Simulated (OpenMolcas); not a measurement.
# BeH2 (beryllium dihydride): levels of theory compared

We compute a comparison of 3 runs (HF/6-31G*, SVWN5/6-31G*, MP2/6-31G*) of BeH2 (beryllium dihydride). 

Program for the calculation: OpenMolcas 26.06.

## Step 1: Starting point

The species is BeH2 (3 atoms), meant as a singlet with charge 0. As SMILES, `[BeH2]`. The Be1–H3 distance was set to 2.239 Å, away from the relaxed value. At this shape a bond of the SMILES string is far longer than usual.

Bond lengths: Be1–H2 1.279 Å.

## Step 2: A single-point energy at HF/6-31G(d) (spherical functions) (run 1)

calc.input

```
&gateway
baslib = $CurrDir
coord
3
angstrom
Be       0.534490       0.705830       0.370915
H        1.244500       1.648310       0.864205
H       -0.711220      -0.941840      -0.493870
basis = 6-31Gs
group = NoSym
&seward
&scf
thresholds = 1e-10 1e-07 1e-07 1e-05
prorbitals = 1 1
```

The basis set 6-31G* is read from a file made from the Basis Set Exchange's data (not shown).

On the command line:

```sh
$ export MOLCAS_MEM=1860
$ pymolcas calc.input > calc.log
```

Output:

```text
--- Start Module: gateway ---
[...]
--- Stop Module: gateway /rc=_RC_ALL_IS_WELL_ ---
--- Start Module: seward ---
[...]
      Basis functions           18
--- Stop Module: seward /rc=_RC_ALL_IS_WELL_ ---
--- Start Module: scf ---
[...]
       Convergence after   9 Iterations
[...]
::    Total SCF energy                                -15.6733788403
[...]
      Total spin, S                                     0.0000000000
[...]
      Total electronic charge=    6.000000
      Total            charge=   -0.000000
[...]
      Dipole Moment (debye):
      Origin of the operator (angstrom)=    0.4855    0.6414    0.3370
                   X=  1.0392E+00               Y=  1.3693E+00               Z=  7.2080E-01           Total=  1.8640E+00
      Quadrupole Moment (debye*angstrom):
[...]
--- Stop Module: scf /rc=_RC_ALL_IS_WELL_ ---
[...]
```

Run time: 2 s. Hardware: 1 thread of Arm Neoverse V1, shared host; peak memory 0.37 GiB.

## Step 3: The energy at SVWN5/6-31G(d) (spherical functions) (run 2)

calc.inp

```
>>> EXPORT MOLCAS_PRINT=2
&GATEWAY
BASLIB=$CurrDir
COORD
3
angstrom
Be       0.534490       0.705830       0.370915
H        1.244500       1.648310       0.864205
H       -0.711220      -0.941840      -0.493870
BASIS=6-31Gs
GROUP=NoSym
&SEWARD
GRIDINPUT
Grid=UltraFine
End of Grid
&SCF
KSDFT=SVWN5
THRESHOLDS=1e-10 1e-07 1e-07 1e-05
PRORBITALS=1 1
```

The basis set 6-31G* is read from a file made from the Basis Set Exchange's data (not shown).

On the command line:

```sh
$ export MOLCAS_MEM=1860
$ pymolcas calc.inp > calc.log
```

Output:

```text
--- Start Module: gateway ---
[...]
--- Stop Module: gateway /rc=_RC_ALL_IS_WELL_ ---
--- Start Module: seward ---
[...]
      Basis functions           18
--- Stop Module: seward /rc=_RC_ALL_IS_WELL_ ---
--- Start Module: scf ---
[...]
       Convergence after  11 Iterations
[...]
::    Total KS-DFT energy                             -15.5712476327
[...]
      Total spin, S                                     0.0000000000
[...]
      Total electronic charge=    6.000000
      Total            charge=   -0.000000
[...]
      Dipole Moment (debye):
      Origin of the operator (angstrom)=    0.4855    0.6414    0.3370
                   X=  7.6164E-01               Y=  1.0035E+00               Z=  5.2828E-01           Total=  1.3661E+00
      Quadrupole Moment (debye*angstrom):
[...]
--- Stop Module: scf /rc=_RC_ALL_IS_WELL_ ---
[...]
```

It took 3.3 s on 1 thread of Arm Neoverse V1, shared host; peak memory 0.37 GiB.

## Step 4: A single-point energy at MP2/6-31G(d) (spherical functions) (run 3)

calc.input

```
&GATEWAY
 BasLib
 $CurrDir
 Coord
 3
 angstrom
 Be       0.534490       0.705830       0.370915
 H        1.244500       1.648310       0.864205
 H       -0.711220      -0.941840      -0.493870
 Basis
 6-31Gs
 Group
 NoSym

&SEWARD

&SCF
 Thresholds
 1e-10 1e-07 1e-07 1e-05
 PrOrbitals
 1 1

&MBPT2
 Frozen
 0
```

The basis set 6-31G* is read from a file made from the Basis Set Exchange's data (not shown).

On the command line:

```sh
$ export MOLCAS_MEM=1860
$ pymolcas calc.input > calc.log
```

Output:

```text
--- Start Module: gateway ---
[...]
--- Stop Module: gateway /rc=_RC_ALL_IS_WELL_ ---
[...]
      Basis functions           18
[...]
--- Start Module: scf ---
[...]
       Convergence after   9 Iterations
[...]
::    Total SCF energy                                -15.6733788403
[...]
      Total spin, S                                     0.0000000000
[...]
      Total electronic charge=    6.000000
      Total            charge=   -0.000000
[...]
      Dipole Moment (debye):
      Origin of the operator (angstrom)=    0.4855    0.6414    0.3370
                   X=  1.0392E+00               Y=  1.3693E+00               Z=  7.2080E-01           Total=  1.8640E+00
      Quadrupole Moment (debye*angstrom):
[...]
--- Stop Module: scf /rc=_RC_ALL_IS_WELL_ ---
--- Start Module: mbpt2 ---
[...]
WARNING!
Default frozen orbitals as non valence orbitals is overwritten by user input.
Default values:   1
[...]
       Reference weight ( Cref**2 )         =        0.97359
::    Total MBPT2 energy                              -15.7151925412
[...]
      Total MBPT2 calculations                           0.03      0.04
--- Stop Module: mbpt2 /rc=_RC_ALL_IS_WELL_ ---
[...]
```

It took 1.9 s on 1 thread of Arm Neoverse V1, shared host; peak memory 0.37 GiB.

## Step 5: All runs side by side

| run | level | integration grid | frozen core orbitals | energy (Eh) | dipole moment (D) of the reference | HOMO energy (eV) | LUMO energy (eV) | wall time |
| --- | --- | --- | --- | --- | --- | --- | --- | --- |
| 1 | HF/6-31G* (spherical functions) | – | – | -15.673379 | 1.86 | -9.40 | 1.95 | 2 s |
| 2 | SVWN5/6-31G* (spherical functions) | UltraFine | – | -15.571248 | 1.37 | -5.89 | -1.97 | 3.3 s |
| 3 | MP2/6-31G* (spherical functions) | – | 0 | -15.715193 | 1.86 | -9.40 | 1.95 | 1.9 s |

## Step 6: Outcome

| quantity | value |
| --- | --- |
| run 3: total energy | -15.71519 Eh |
| run 3: dipole moment (mean-field density) | 1.86 D |
| run 3: HOMO energy (Hartree–Fock orbitals) | -9.40 eV |
| run 3: LUMO energy (Hartree–Fock orbitals) | 1.95 eV |
| run 3: HOMO–LUMO gap (Hartree–Fock orbitals) | 11.35 eV |
| run 3: correlation energy | -41.8 mEh |

In words: In runs 1, 2, 3 a closed-shell determinant meets a far-stretched bond, which it describes badly. All runs together took 7.3 s, the longest 3.3 s.
